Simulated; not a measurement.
# GaCuC6N6: from a guess to a relaxed structure

Where does this trial cell of GaCuC6N6 go when cell and atoms are let free?

Method: DFT PBE, scalar-relativistic, plane waves, PAW.

### 1 The starting structure

It takes space group Fm-3m (No. 225, cubic). The conventional cell has a = 10.147 Å, b = 10.147 Å, c = 10.147 Å, α = 90.00°, β = 90.00°, γ = 90.00°. Ga (site symmetry m-3m) has 6 C at 1.90 Å in its first shell of neighbours. Around Cu (site symmetry m-3m) lie 6 N at 2.01 Å. C (site symmetry 4mm) has 1 N at 1.17 Å and 1 Ga at 1.90 Å in its first shell of neighbours. Around N (site symmetry 4mm) lie 1 C at 1.17 Å and 1 Cu at 2.01 Å.

Structure file:

```
Ga Cu C N
1.0
     0.00000    5.07350    5.07350
     5.07350    0.00000    5.07350
     5.07350    5.07350    0.00000
Ga Cu C N
1 1 6 6
Cartesian
  0.0000 0.0000 0.0000
  5.0735 5.0735 5.0735
  1.8960 5.0735 5.0735
  5.0735 1.8960 5.0735
  5.0735 5.0735 1.8960
  8.2510 5.0735 5.0735
  5.0735 8.2510 5.0735
  5.0735 5.0735 8.2510
  3.0660 5.0735 5.0735
  5.0735 3.0660 5.0735
  5.0735 5.0735 3.0660
  7.0810 5.0735 5.0735
  5.0735 7.0810 5.0735
  5.0735 5.0735 7.0810
```

A structure generator made this guess: cyanide-bridged rock-salt net of two metals, 0 guest cations a cell (Fm-3m, No. 225). Its size is a rough estimate.

### 2 Probe: one point on a coarse mesh

Input file input.yaml:

```yaml
crystal:
  lattice:
    - [0.0, 5.0735, 5.0735]
    - [5.0735, 0.0, 5.0735]
    - [5.0735, 5.0735, 0.0]
  atoms:
    - { symbol: Ga, position: [0.0, 0.0, 0.0] }
    - { symbol: Cu, position: [0.5, 0.5, 0.5], spin: 1.0 }
    - { symbol: C, position: [0.81314674, 0.18685326, 0.18685326] }
    - { symbol: C, position: [0.18685326, 0.81314674, 0.18685326] }
    - { symbol: C, position: [0.18685326, 0.18685326, 0.81314674] }
    - { symbol: C, position: [0.18685326, 0.81314674, 0.81314674] }
    - { symbol: C, position: [0.81314674, 0.18685326, 0.81314674] }
    - { symbol: C, position: [0.81314674, 0.81314674, 0.18685326] }
    - { symbol: "N", position: [0.69784173, 0.30215827, 0.30215827] }
    - { symbol: "N", position: [0.30215827, 0.69784173, 0.30215827] }
    - { symbol: "N", position: [0.30215827, 0.30215827, 0.69784173] }
    - { symbol: "N", position: [0.30215827, 0.69784173, 0.69784173] }
    - { symbol: "N", position: [0.69784173, 0.30215827, 0.69784173] }
    - { symbol: "N", position: [0.69784173, 0.69784173, 0.30215827] }
basis:
  ecutwfc: 420
kpoints:
  mp_grid: { grid: [4, 4, 4] }
hamiltonian:
  xc: pbe
scf:
  occupations: { method: gaussian, width: 0.1 }
  lower_state_search: "off"
output:
  forces: true
  stress: true
  eigenvalues: true
  populations: true
magnetization:
  spin_polarized: true
```

The run is started by

```sh
dft run input.yaml --threads 1 --pin off --max-ram 2560MiB --backend cpu --events-out ev --progress --plain --runs-dir out
```

Log, cut to the lines that bear on the results:

```text
[...]
SCF converged after 23 iterations
Magnetization: 1.9547 μB (43.9773 up, 42.0227 down)
Absolute magnetization: 2.0796 μB (∫|ρ↑−ρ↓|, with the PAW one-centre terms)
Spin contamination: 0.0048 ħ² per cell (⟨S²⟩ above its minimum at these occupations)
[...]
Free energy (F): -14205.989739 eV
[...]
E sigma→0 (E₀):  -14205.986646 eV
Entropy (-TS):   -0.006185 eV (-0.442 meV/atom)
Fermi energy:    -0.155024 eV
[...]
--- Forces (eV/Å), atoms counted from 1 ---
  atom   1  Ga     0.00000000    -0.00000000    -0.00000000
  atom   2  Cu     0.00000000     0.00000000     0.00000000
  atom   3  C      4.52558028     0.00000000     0.00000000
[...]
       -0.000000       8.577854       0.000000
        0.000000      -0.000000       8.577854
  P = ⅓ Tr σ = 8.5779 GPa (85.779 kbar)
--- Band table (eV; the first three rows and the last of 16) ---
[...]
--- Löwdin populations: 14 sites ---
  site symbol       q [e]    m [muB]
     0     Ga     12.4948     0.0244
     1     Cu     17.6363     0.7825
     2      C      3.9769     0.0352
     3      C      3.9769     0.0352
     4      C      3.9769     0.0352
     5      C      3.9769     0.0352
     6      C      3.9769     0.0352
     7      C      3.9769     0.0352
     8      N      5.2109     0.1475
     9      N      5.2109     0.1475
    10      N      5.2109     0.1475
    11      N      5.2109     0.1475
    12      N      5.2109     0.1475
    13      N      5.2109     0.1475
  spilling = 0.008627 (of n_electrons = 86.000000)
```

It took 15 s on 1 thread of Intel Xeon 6975P-C (Granite Rapids), shared host; peak memory 0.68 GiB.

Per atom:

| atom | moment in the atom's sphere (μB) | Löwdin electrons |
| --- | --- | --- |
| Ga1 | 0.03 | 12.49 |
| Cu2 | 0.95 | 17.64 |
| C3 | 0.02 | 3.98 |
| C4 | 0.02 | 3.98 |
| C5 | 0.02 | 3.98 |
| C6 | 0.02 | 3.98 |
| C7 | 0.02 | 3.98 |
| C8 | 0.02 | 3.98 |
| N9 | 0.06 | 5.21 |
| N10 | 0.06 | 5.21 |
| N11 | 0.06 | 5.21 |
| N12 | 0.06 | 5.21 |
| N13 | 0.06 | 5.21 |
| N14 | 0.06 | 5.21 |

The Löwdin counts miss 0.74 of the 86 electrons, which the atomic orbitals do not span, so they are no charges.

The probe gives pressure 8.6 GPa, largest force 4.53 eV/Å, gap on this mesh 0.18 eV. A guess like this is first relaxed loosely on the coarse mesh.

[end of part 1 of 3]
